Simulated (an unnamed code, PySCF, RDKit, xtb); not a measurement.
# C6H6F2O: ranking a sample of isomers

A sample of isomers of C6H6F2O is drawn. Aim: find which of them has the lowest free energy at 298.15 K, then its properties. The sample is small against all isomers, and the most stable one of this formula need not be in it.

The funnel: GFN2-xTB relaxations, single points with a density functional, relaxations at PBE0-D3(BJ)/def2-SVP, harmonic vibrations (at GFN2-xTB), and a last energy at a higher level. All values are calculated.

### Step 1. Possible bonding patterns

Isomers were taken from a list of plausible structures; this is a sample, not all of them. That gives 14 candidates.

```
label                             SMILES     spin
 c009                  C=CCC1=CC(F)(F)O1  singlet
 c058                    CO/C=C\C#CC(F)F  singlet
 c156                    Cc1ccc(C(F)F)o1  singlet
 c352                CC(=O)C(F)(F)C1=CC1  singlet
 c399               O=C[C@]1(CF)C=C(F)C1  singlet
 c640                  C#CC(F)(F)CC(C)=O  singlet
 c644                  FC/C(F)=C1/C=CCO1  singlet
 c695  O[C@@H]1[C@]23C[C@]12[C@@H]3C(F)F  singlet
 c773                    FC(F)C1=COC=CC1  singlet
 c808               FC[C@@H]1C=COC(F)=C1  singlet
 c865                C/C=C1/C=C(C(F)F)O1  singlet
 c930             C[C@@H]1C(=O)C(CF)=C1F  singlet
 c956                FCC1=C[C@H](F)C=CO1  singlet
 c966          O=C=C(F)[C@H]1C[C@H](F)C1  singlet
```

Candidates are built by distance geometry, with a force field where one applies, in up to four conformers (letters a to d).

### Step 2. Cheap relaxation of all starts

All 31 starts are relaxed the same way. One of them, c695a (taken from a list of plausible isomers, embedded by distance geometry and MMFF94), in full:

The input, start.xyz:

```xyz
15
c695a
C     -0.956829     1.190004     0.190994
C     -0.359131     1.160352    -1.167391
C     -1.238386     0.047885    -1.720723
C     -0.567473    -0.111546    -0.359436
C      0.751388     0.274171    -0.802982
C      1.826075     0.731172     0.136823
F      1.638593     0.223963     1.332548
F      3.036270     0.222150    -0.293308
O     -2.419684     1.530758     0.244333
H     -2.821281     0.963173     0.959235
H     -0.460844     1.636050     1.035978
H     -0.851809    -0.568342    -2.500422
H     -2.304322     0.187793    -1.745718
H      1.225438    -0.348402    -1.582131
H      1.956680     1.850377     0.182579
```

Command:

```console
$ xtb start.xyz --gfn 2 --opt
```

The program printed (excerpt; [...] marks lines left out):

```text
* xtb version 6.7.1
[...]
          :  # basis functions                  42          :
[...]
          :  # electrons                        50          :
[...]
          :  Hamiltonian                  GFN2-xTB          :
[...]
          :  net charge                          0          :
          :  unpaired electrons                  0          :
[...]
   *** convergence criteria satisfied after 11 iterations ***
[...]
   *** GEOMETRY OPTIMIZATION CONVERGED AFTER 17 ITERATIONS ***
[...]
   *** convergence criteria satisfied after 3 iterations ***
[...]
         ::                     SUMMARY                     ::
         :::::::::::::::::::::::::::::::::::::::::::::::::::::
         :: total energy             -29.297017622209 Eh    ::
         :: gradient norm              0.000854526352 Eh/a0 ::
         :: HOMO-LUMO gap              4.202928544943 eV    ::
         ::.................................................::
         :: SCC energy               -29.538757462572 Eh    ::
         :: -> isotropic ES            0.047272293380 Eh    ::
         :: -> anisotropic ES          0.000328586789 Eh    ::
         :: -> anisotropic XC         -0.008003424710 Eh    ::
         :: -> dispersion             -0.009590584329 Eh    ::
         :: repulsion energy           0.241739840363 Eh    ::
         :: add. restraining           0.000000000000 Eh    ::
         :: total charge              -0.000000000000 e     ::
         :::::::::::::::::::::::::::::::::::::::::::::::::::::
[...]
        25        2.0000           -0.4139377             -11.2638 (HOMO)
        26                         -0.2594829              -7.0609 (LUMO)
[...]
          | TOTAL ENERGY              -29.297017622209 Eh   |
          | GRADIENT NORM               0.000854526352 Eh/α |
          | HOMO-LUMO GAP               4.202928544943 eV   |
           -------------------------------------------------
[...]
```

### Step 3. The minima found

31 of the 31 relaxations converged; 3 ended on a minimum already found. 28 distinct structures remain, the lowest 22 here:

```csv
label,start,SMILES after,spin,energy (kcal/mol)
c156a,drawn,Cc1ccc(C(F)F)o1,singlet,0.0
c773a,drawn,FC(F)C1=COC=CC1,singlet,16.9
c773b,drawn,FC(F)C1=COC=CC1,singlet,17.1
c808a,drawn,FC[C@@H]1C=COC(F)=C1,singlet,17.3
c808b,drawn,FC[C@@H]1C=COC(F)=C1,singlet,17.4
c956b,drawn,FCC1=C[C@H](F)C=CO1,singlet,18.4
c644a,drawn,FC/C(F)=C1/C=CCO1,singlet,23.3
c644b,drawn,FC/C(F)=C1/C=CCO1,singlet,24.9
c930a,drawn,C[C@@H]1C(=O)C(CF)=C1F,singlet,35.5
c966b,drawn,O=C=C(F)[C@H]1C[C@H](F)C1,singlet,36.5
c966a,drawn,O=C=C(F)[C@H]1C[C@H](F)C1,singlet,36.6
c399c,drawn,O=C[C@]1(CF)C=C(F)C1,singlet,44.7
c399d,drawn,O=C[C@]1(CF)C=C(F)C1,singlet,45.5
c399b,drawn,O=C[C@]1(CF)C=C(F)C1,singlet,45.7
c009a,drawn,C=CCC1=CC(F)(F)O1,singlet,47.6
c009b,drawn,C=CCC1=CC(F)(F)O1,singlet,47.8
c009c,drawn,C=CCC1=CC(F)(F)O1,singlet,48.2
c865a,drawn,C/C=C1/C=C(C(F)F)O1,singlet,48.4
c640b,drawn,C#CC(F)(F)CC(C)=O,singlet,50.1
c640a,drawn,C#CC(F)(F)CC(C)=O,singlet,51.2
c640c,drawn,C#CC(F)(F)CC(C)=O,singlet,51.9
c640d,drawn,C#CC(F)(F)CC(C)=O,singlet,52.3
```

### Step 4. Screening with a density functional

A choice of the minima (the low ones first, few conformers of a pattern, up to a cap) and the lowest that fell apart get a single point at r2SCAN-D4/def2-SVP on the tight-binding geometry, and one at HF/STO-3G for comparison. The lowest singlets are also tried as triplets at the same geometry (label ending in t). The first, c156a:

The input, input.yaml:

```yaml
crystal:
  periodic: [false, false, false]
  atoms:
    - {symbol: C, position_ang: [-1.554673, 0.097789, 1.094353]}
    - {symbol: C, position_ang: [-0.432803, 0.563935, 0.239840]}
    - {symbol: C, position_ang: [0.189257, 1.774991, 0.142139]}
    - {symbol: C, position_ang: [1.192727, 1.634094, -0.844668]}
    - {symbol: C, position_ang: [1.110156, 0.343696, -1.278874]}
    - {symbol: C, position_ang: [1.885106, -0.412899, -2.298928]}
    - {symbol: F, position_ang: [3.212008, -0.437781, -2.003865]}
    - {symbol: F, position_ang: [1.799781, 0.168178, -3.525321]}
    - {symbol: O, position_ang: [0.123490, -0.311291, -0.622813]}
    - {symbol: H, position_ang: [-2.392232, -0.224014, 0.477120]}
    - {symbol: H, position_ang: [-1.879274, 0.904047, 1.744422]}
    - {symbol: H, position_ang: [-1.241151, -0.749792, 1.701665]}
    - {symbol: H, position_ang: [-0.036769, 2.658981, 0.701569]}
    - {symbol: H, position_ang: [1.880024, 2.379782, -1.186873]}
    - {symbol: H, position_ang: [1.534950, -1.452490, -2.388157]}
basis:
  gaussian: {orbitals: def2-SVP}
hamiltonian: {xc: r2scan, dispersion: d4}
scf: {lower_state_search: off}
```

Command:

```console
$ dft run input.yaml --threads 4 --pin off --max-ram 7830MiB --events-out events.jsonl --progress --plain --runs-dir runs
```

The program printed (excerpt; [...] marks lines left out):

```text
Warning: RAYON_NUM_THREADS=4 ignored (pool sized by the plan → 4); use --threads N
Functional definition: r2SCAN
  name "r2SCAN"
[...]
1735 factors; their error is unknown
[...]
mean field -13782.56375069 eV, -506.4998756807 hartree, gradient 7.7e-6 eV, S^2 0.000000; 0 other end points of the search recorded, 0 dependent functions left out
reference -13782.56376070 eV, -506.4998760486 hartree; 34, 34 occupied and 122, 122 virtual orbitals, 1735 factors
Total energy: -13782.65829898 eV, -506.5033502663 hartree
Checks for a lower state left out: stability, starts, cluster_reference, orbital_swaps, neighbouring_geometries, increment
```

Wall time 2.5 s (4 threads of Arm Neoverse V1, shared host); peak memory 0.21 GiB.

Relative energies in kcal/mol, each column from its lowest structure that stays in one piece:

```
 label                SMILES     spin  GFN2-xTB  HF/STO-3G  r2SCAN-D4/def2-SVP
 c156a       Cc1ccc(C(F)F)o1  singlet       0.0        0.0                 0.0
 c773b       FC(F)C1=COC=CC1  singlet      17.1       19.2                14.9
 c773a       FC(F)C1=COC=CC1  singlet      16.9       19.6                16.1
 c956b   FCC1=C[C@H](F)C=CO1  singlet      18.4       25.5                21.5
 c808a  FC[C@@H]1C=COC(F)=C1  singlet      17.3       20.0                22.0
 c808b  FC[C@@H]1C=COC(F)=C1  singlet      17.4       20.2                22.5
 c644a     FC/C(F)=C1/C=CCO1  singlet      23.3       27.3                28.9
 c644b     FC/C(F)=C1/C=CCO1  singlet      24.9       29.7                32.1
c156at       Cc1ccc(C(F)F)o1  triplet         –          –                86.1
c773bt       FC(F)C1=COC=CC1  triplet         –          –                99.1
```

### Step 5. Refinement at PBE0-D3(BJ)/def2-SVP

3 candidates are relaxed at PBE0-D3(BJ)/def2-SVP (chosen among the lowest in one piece, one conformer a pattern). The first, c156a:

Edit input.yaml of step 4 so:

```diff
@@ -19,4 +19,10 @@
 basis:
-  gaussian: {orbitals: def2-SVP}
-hamiltonian: {xc: r2scan, dispersion: d4}
-scf: {lower_state_search: off}
+  gaussian:
+    orbitals: def2-SVP
+hamiltonian:
+  xc: {name: PBE0}
+  dispersion: d3bj
+scf:
+  lower_state_search: off
+relax:
+  f_tol: 0.006
```

Command:

```console
$ dft run input.yaml --threads 4 --pin off --max-ram 7830MiB --events-out events.jsonl --progress --plain --runs-dir runs
```

The program printed (excerpt; [...] marks lines left out):

```text
Warning: RAYON_NUM_THREADS=4 ignored (pool sized by the plan → 4); use --threads N
[...]
Functional definition: PBE0
  name "PBE0"
[...]
1752 factors; integrals over basis functions are off by at most 3.1e-4 eV
[...]
mean field -13775.01065396 eV, -506.2223044953 hartree, gradient 7.9e-6 eV, S^2 0.000000; 0 other end points of the search recorded, 0 dependent functions left out
[...]
Atom 11 at    -1.224400    -0.775875     1.692417 Å, force    -0.000094    -0.000483     0.001590 eV/Å
Atom 12 at    -0.040332     2.688530     0.722486 Å, force     0.000232     0.002516    -0.000017 eV/Å
Atom 13 at     1.911629     2.406124    -1.204000 Å, force     0.001309     0.001821    -0.000052 eV/Å
Atom 14 at     1.487180    -1.451422    -2.345807 Å, force     0.000474    -0.000151    -0.000236 eV/Å
Dipole moment:    -0.425928     0.032322     0.407351 e Å
Checks for a lower state left out: stability, starts, cluster_reference, orbital_swaps, neighbouring_geometries, increment
```

Wall time 17 s (4 threads of Arm Neoverse V1, shared host); peak memory 0.43 GiB.

Energy change by step (eV): 0.0000, -0.0337, -0.0379, -0.0382, -0.0383, -0.0383.

After the run. Bond lengths: C1–C2 1.480 Å, C2–C3 1.368 Å, C3–C4 1.427 Å, C4–C5 1.363 Å, C5–C6 1.486 Å, C6–F7 1.354 Å, C6–F8 1.354 Å, C2–O9 1.352 Å, C5–O9 1.353 Å, C1–H10 1.102 Å, C1–H11 1.097 Å, C1–H12 1.101 Å, C3–H13 1.088 Å, C4–H14 1.087 Å, C6–H15 1.104 Å. Some angles: C1–C2–C3 133.4°, C1–C2–O9 117.1°, C3–C2–O9 109.5°, C2–C3–C4 106.6°, C3–C4–C5 105.8°, C4–C5–C6 133.2°, C4–C5–O9 110.2°, C6–C5–O9 116.6°, C5–C6–F7 111.1°, C5–C6–F8 111.1°.

### Step 6. Ranking at PBE0-D3(BJ)/def2-SVP

```csv
label,spin,r2SCAN-D4/def2-SVP (kcal/mol),"PBE0-D3(BJ)/def2-SVP, relaxed (kcal/mol)",time
c156a,singlet,0.0,0.0,17 s
c773b,singlet,14.9,14.2,18 s
c956b,singlet,21.5,20.9,24 s
```

c156a: Bond lengths: C1–C2 1.480 Å, C2–C3 1.368 Å, C3–C4 1.427 Å, C4–C5 1.363 Å, C5–C6 1.486 Å, C6–F7 1.354 Å, C6–F8 1.354 Å, C2–O9 1.352 Å, C5–O9 1.353 Å, C1–H10 1.102 Å, C1–H11 1.097 Å, C1–H12 1.101 Å, C3–H13 1.088 Å, C4–H14 1.087 Å, C6–H15 1.104 Å. Some angles: C1–C2–C3 133.4°, C1–C2–O9 117.1°, C3–C2–O9 109.5°, C2–C3–C4 106.6°, C3–C4–C5 105.8°, C4–C5–C6 133.2°, C4–C5–O9 110.2°, C6–C5–O9 116.6°, C5–C6–F7 111.1°, C5–C6–F8 111.1°.

c773b: Bond lengths: C1–C2 1.486 Å, C2–C3 1.338 Å, C4–C5 1.333 Å, C2–C6 1.503 Å, C5–C6 1.499 Å, C1–F7 1.358 Å, C1–F8 1.358 Å, C3–O9 1.349 Å, C4–O9 1.366 Å, C1–H10 1.104 Å, C3–H11 1.093 Å, C4–H12 1.090 Å, C5–H13 1.092 Å, C6–H14 1.106 Å, C6–H15 1.106 Å. Some angles: C1–C2–C3 119.4°, C1–C2–C6 118.3°, C3–C2–C6 122.3°, C2–C1–F7 110.4°, C2–C1–F8 110.4°, F7–C1–F8 106.3°, C2–C3–O9 124.9°, C4–C5–C6 122.7°, C5–C4–O9 124.4°, C2–C6–C5 109.1°.

c956b: Bond lengths: C1–C2 1.496 Å, C2–C3 1.338 Å, C3–C4 1.488 Å, C4–C5 1.489 Å, C5–C6 1.337 Å, C1–F7 1.361 Å, C4–F8 1.399 Å, C2–O9 1.355 Å, C6–O9 1.353 Å, C1–H10 1.105 Å, C1–H11 1.105 Å, C3–H12 1.090 Å, C4–H13 1.105 Å, C5–H14 1.091 Å, C6–H15 1.091 Å. Some angles: C1–C2–C3 125.5°, C1–C2–O9 110.4°, C3–C2–O9 124.0°, C2–C1–F7 110.9°, C2–C3–C4 122.0°, C3–C4–C5 110.0°, C3–C4–F8 109.7°, C5–C4–F8 109.3°, C4–C5–C6 122.0°, C5–C6–O9 124.0°.

### Step 7. Vibrations and thermal terms

The lowest few in one piece go on as finalists. In this search the thermal terms come from GFN2-xTB at its own nearest minimum. The first, c156a:

The input, start.xyz:

```xyz
15
c156a
C     -1.543123     0.079036     1.075367
C     -0.427957     0.584783     0.243445
C      0.198113     1.797678     0.145773
C      1.209189     1.654807    -0.850956
C      1.122854     0.365307    -1.283881
C      1.876354    -0.419806    -2.295183
F      3.195165    -0.465633    -1.994038
F      1.778950     0.143677    -3.521953
O      0.135328    -0.284138    -0.625610
H     -2.385754    -0.258578     0.451299
H     -1.902599     0.872736     1.742250
H     -1.224400    -0.775875     1.692417
H     -0.040332     2.688530     0.722486
H      1.911629     2.406124    -1.204000
H      1.487180    -1.451422    -2.345807
```

Command:

```console
$ xtb start.xyz --gfn 2 --ohess tight
```

The program printed (excerpt; [...] marks lines left out):

```text
[...]
         ::                     SUMMARY                     ::
         :::::::::::::::::::::::::::::::::::::::::::::::::::::
         :: total energy             -29.433511624480 Eh    ::
         :: gradient norm              0.000100064736 Eh/a0 ::
         :: HOMO-LUMO gap              4.540187766619 eV    ::
         ::.................................................::
         :: SCC energy               -29.724854612738 Eh    ::
         :: -> isotropic ES            0.036948747087 Eh    ::
         :: -> anisotropic ES          0.000248953239 Eh    ::
         :: -> anisotropic XC         -0.005756240662 Eh    ::
         :: -> dispersion             -0.009900968359 Eh    ::
         :: repulsion energy           0.291342988258 Eh    ::
         :: add. restraining           0.000000000000 Eh    ::
         :: total charge              -0.000000000000 e     ::
         :::::::::::::::::::::::::::::::::::::::::::::::::::::
[...]
          | TOTAL ENERGY              -29.433511624480 Eh   |
          | TOTAL ENTHALPY            -29.316798996760 Eh   |
          | TOTAL FREE ENERGY         -29.360513240165 Eh   |
          | GRADIENT NORM               0.000100070986 Eh/α |
[...]
```

### Step 8. Thermal terms of the finalists

As xtb prints them, at 298.15 K, with its own treatment of low modes:

| label | SMILES | spin | lowest mode (cm⁻¹) | zero-point (kcal/mol) | G − E (kcal/mol) |
| --- | --- | --- | --- | --- | --- |
| c156a | Cc1ccc(C(F)F)o1 | singlet | 32 | 67.2 | 45.8 |
| c773b | FC(F)C1=COC=CC1 | singlet | 46 | 67.4 | 46.4 |
| c956b | FCC1=C[C@H](F)C=CO1 | singlet | 46 | 67.1 | 46.0 |

### Step 9. The final energy

Single points at CCSD(T)/def2-SVP + MP2/def2-TZVPP - MP2/def2-SVP on the refined geometries decide the order.

c156a, CCSD(T)/def2-SVP:

The input, input.yaml:

```yaml
crystal:
  periodic: [false, false, false]
  atoms:
    - {symbol: C, position_ang: [-1.543123, 0.079036, 1.075367]}
    - {symbol: C, position_ang: [-0.427957, 0.584783, 0.243445]}
    - {symbol: C, position_ang: [0.198113, 1.797678, 0.145773]}
    - {symbol: C, position_ang: [1.209189, 1.654807, -0.850956]}
    - {symbol: C, position_ang: [1.122854, 0.365307, -1.283881]}
    - {symbol: C, position_ang: [1.876354, -0.419806, -2.295183]}
    - {symbol: F, position_ang: [3.195165, -0.465633, -1.994038]}
    - {symbol: F, position_ang: [1.778950, 0.143677, -3.521953]}
    - {symbol: O, position_ang: [0.135328, -0.284138, -0.625610]}
    - {symbol: H, position_ang: [-2.385754, -0.258578, 0.451299]}
    - {symbol: H, position_ang: [-1.902599, 0.872736, 1.742250]}
    - {symbol: H, position_ang: [-1.224400, -0.775875, 1.692417]}
    - {symbol: H, position_ang: [-0.040332, 2.688530, 0.722486]}
    - {symbol: H, position_ang: [1.911629, 2.406124, -1.204000]}
    - {symbol: H, position_ang: [1.487180, -1.451422, -2.345807]}
basis:
  gaussian: {orbitals: def2-SVP}
magnetization: {spin_polarized: false}
correlation: {method: ccsd_t, frozen_orbitals: {C: 1, O: 1, H: 0, F: 1}}
```

Command:

```console
$ dft run input.yaml --threads 4 --pin off --max-ram 7830MiB --events-out events.jsonl --progress --plain --runs-dir runs
```

The program printed (excerpt; [...] marks lines left out):

```text
Warning: RAYON_NUM_THREADS=4 ignored (pool sized by the plan → 4); use --threads N
Functional definition: HF
  name "HF"
[...]
1578 factors; integrals over basis functions are off by at most 1.4e-3 eV
[...]
mean field -13715.29010318 eV, -504.0276147343 hartree, gradient 8.4e-6 eV, S^2 0.000000; 0 other end points of the search recorded, 0 dependent functions left out; unrestricted orbitals would lower it
9 core orbitals not correlated: weight in the atoms' cores, before any rotation towards them, 1.000 or more for the frozen orbitals, at most 0.000 for the correlated occupied ones
reference -13715.29010318 eV, -504.0276147343 hartree; 25, 25 occupied and 122, 122 virtual orbitals, 1578 factors
second order -36.43663286 eV of doubles, -0.00000000 eV of singles
cycle   1  -36.59645339 eV  change   -1.6e-1 eV  update   1.4e-1
[...]
cycle  10  -37.70817219 eV  change   -2.3e-5 eV  update   1.9e-5
perturbative correction -1.22695517 eV, -0.0450897708 hartree
Total energy: -13754.22523053 eV, -505.4584542734 hartree
```

Wall time 78 s (4 threads of Arm Neoverse V1, shared host); peak memory 1.8 GiB.

### Step 10. c156a at MP2/def2-TZVPP

Edit input.yaml of step 9 so:

```diff
@@ -19,4 +19,6 @@
 basis:
-  gaussian: {orbitals: def2-SVP}
-magnetization: {spin_polarized: false}
-correlation: {method: ccsd_t, frozen_orbitals: {C: 1, O: 1, H: 0, F: 1}}
+  gaussian:
+    orbitals: def2-TZVPP
+correlation:
+  method: mp2
+  frozen_orbitals: {C: 1, O: 1, H: 0, F: 1}
```

Command:

```console
$ dft run input.yaml --threads 4 --pin off --max-ram 7830MiB --events-out events.jsonl --progress --plain --runs-dir runs
```

The program printed (excerpt; [...] marks lines left out):

```text
Warning: RAYON_NUM_THREADS=4 ignored (pool sized by the plan → 4); use --threads N
Functional definition: HF
  name "HF"
[...]
2261 factors; integrals over basis functions are off by at most 1.2e-3 eV
[...]
mean field -13731.44294532 eV, -504.6212207343 hartree, gradient 2.6e-6 eV, S^2 0.000000; 0 other end points of the search recorded, 0 dependent functions left out; unrestricted orbitals would lower it
9 core orbitals not correlated: weight in the atoms' cores, before any rotation towards them, 1.000 or more for the frozen orbitals, at most 0.000 for the correlated occupied ones
reference -13731.44294532 eV, -504.6212207343 hartree; 25, 25 occupied and 329, 329 virtual orbitals, 2261 factors
second order -45.95381704 eV of doubles, -0.00000000 eV of singles
Total energy: -13777.39676236 eV, -506.3099923618 hartree
```

Run time: 14 s. Hardware: 4 threads of Arm Neoverse V1, shared host; peak memory 1.4 GiB.

### Step 11. c773b at CCSD(T)/def2-SVP

The input, input.yaml:

```yaml
basis:
  gaussian: {orbitals: def2-SVP}
crystal:
  periodic: [false, false, false]
  atoms:
    - {symbol: C, position_ang: [0.732472, 1.849104, 0.960671]}
    - {symbol: C, position_ang: [0.368100, 0.778288, -0.002662]}
    - {symbol: C, position_ang: [-0.460718, -0.198598, 0.384413]}
    - {symbol: C, position_ang: [-0.380237, -1.245732, -1.672493]}
    - {symbol: C, position_ang: [0.450323, -0.334223, -2.179594]}
    - {symbol: C, position_ang: [0.950462, 0.836018, -1.387456]}
    - {symbol: F, position_ang: [0.375360, 3.065714, 0.474714]}
    - {symbol: F, position_ang: [2.078041, 1.889145, 1.138416]}
    - {symbol: O, position_ang: [-0.865001, -1.222418, -0.395205]}
    - {symbol: H, position_ang: [0.256861, 1.718088, 1.948496]}
    - {symbol: H, position_ang: [-0.895086, -0.259649, 1.385091]}
    - {symbol: H, position_ang: [-0.761602, -2.106955, -2.221898]}
    - {symbol: H, position_ang: [0.771053, -0.458070, -3.216047]}
    - {symbol: H, position_ang: [0.679187, 1.792785, -1.871059]}
    - {symbol: H, position_ang: [2.054887, 0.840048, -1.332170]}
correlation: {method: ccsd_t, frozen_orbitals: {C: 1, O: 1, H: 0, F: 1}}
```

Command:

```console
$ dft run input.yaml --threads 4 --pin off --max-ram 7830MiB --events-out events.jsonl --progress --plain --runs-dir runs
```

The program printed (excerpt; [...] marks lines left out):

```text
Warning: RAYON_NUM_THREADS=4 ignored (pool sized by the plan → 4); use --threads N
Functional definition: HF
  name "HF"
[...]
1578 factors; integrals over basis functions are off by at most 1.2e-3 eV
[...]
mean field -13714.86545636 eV, -504.0120092516 hartree, gradient 1.5e-6 eV, S^2 0.000000; 0 other end points of the search recorded, 0 dependent functions left out
9 core orbitals not correlated: weight in the atoms' cores, before any rotation towards them, 1.000 or more for the frozen orbitals, at most 0.000 for the correlated occupied ones
reference -13714.86545636 eV, -504.0120092516 hartree; 25, 25 occupied and 122, 122 virtual orbitals, 1578 factors
second order -36.12698399 eV of doubles, -0.00000000 eV of singles
cycle   1  -36.51308207 eV  change   -3.9e-1 eV  update   1.4e-1
[...]
cycle   9  -37.61824521 eV  change   -1.5e-6 eV  update   3.8e-5
perturbative correction -1.19101939 eV, -0.0437691552 hartree
Total energy: -13753.67472095 eV, -505.4382234195 hartree
```

Run time: 74 s. Hardware: 4 threads of Arm Neoverse V1, shared host; peak memory 1.8 GiB.

For c156a the log finds that unrestricted Hartree-Fock orbitals lie lower, a sign to watch the closed-shell reference there.

[end of part 1 of 2]
